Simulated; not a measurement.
# CO on a two-dimensional sheet of GaBi of the honeycomb type: a probe moved over the surface at fixed height

Program: an electronic-structure code. Level of theory: DFT PBE+D3(BJ), scalar-relativistic, plane waves, PAW. These are calculated values, not measurements.

## (1) Starting point

The structure is trigonal, space group P3m1 (No. 156). The conventional cell has a = 4.582 Å, b = 4.582 Å, c = 28.000 Å, α = 90.00°, β = 90.00°, γ = 120.00°. Ga (site symmetry 3m) has 3 Bi at 2.70 Å as nearest neighbours. Bi (site symmetry 3m) is surrounded by 3 Ga at 2.70 Å.

Structure file:

```
CELL_PARAMETERS angstrom
4.58205 0.00000 0.00000
-2.29103 3.96817 0.00000
0.00000 0.00000 28.00000
ATOMIC_POSITIONS crystal
Ga 0.33333 0.66667 0.50964
Bi 0.66667 0.33333 0.49036
```

## (6) Plan of the scan

Atoms count from 1 in the order of the input.

CO (O end down) is moved over the surface cell at a fixed height above a rigid substrate; the origin of the map has the adsorbate above Ga1; the height is held at 2.70 Å.

First coordinate, position of O3 along the first surface vector, from above Ga1: 9 values from 0.000 to 0.889, periodic. Second coordinate, position of O3 along the second surface vector, from above Ga1: 9 values from 0.000 to 0.889, periodic.

Nothing else is relaxed. Points are written as (first, second).

The two vectors of the plane (Å): (4.491, 0.000, 0.000); (-2.245, 3.889, 0.000).

(The set-up runs are not shown.)

## (7) Grid point (0/9, 0/9) of the map's two axes

Input file input.yaml:

```yaml
crystal:
  lattice:
    - [4.4906643108, 0.0, 0.0]
    - [-2.2453321554, 3.8890293731, 0.0]
    - [0.0, 0.0, 19.1509857729]
  atoms:
    - { symbol: Ga, position: [0.3333333333, 0.6666666667, 0.2506913132] }
    - { symbol: Bi, position: [0.6666666667, 0.3333333333, 0.2088665329] }
    - { symbol: O, position: [0.3333333333, 0.6666666667, 0.3916762229] }
    - { symbol: C, position: [0.3333333333, 0.6666666667, 0.4517253511] }
basis:
  ecutwfc: 420
kpoints:
  mp_grid: { grid: [6, 6, 1] }
hamiltonian:
  xc: pbe
  dispersion: d3bj
scf:
  occupations: { method: gaussian, width: 0.05 }
output:
  forces: true
  eigenvalues: true
efield:
  axis: 3
  dipole_correction: true
  ramp_width: 0.04
```

Command:

```
$ dft run input.yaml --threads 1 --pin off --max-ram 3072MiB --backend cpu --events-out ev --progress --plain --runs-dir out
```

Q: Estimate wall time and peak memory on 1 thread of Arm Neoverse V1, shared host.

About 6 s, with a peak of 0.45 GiB.
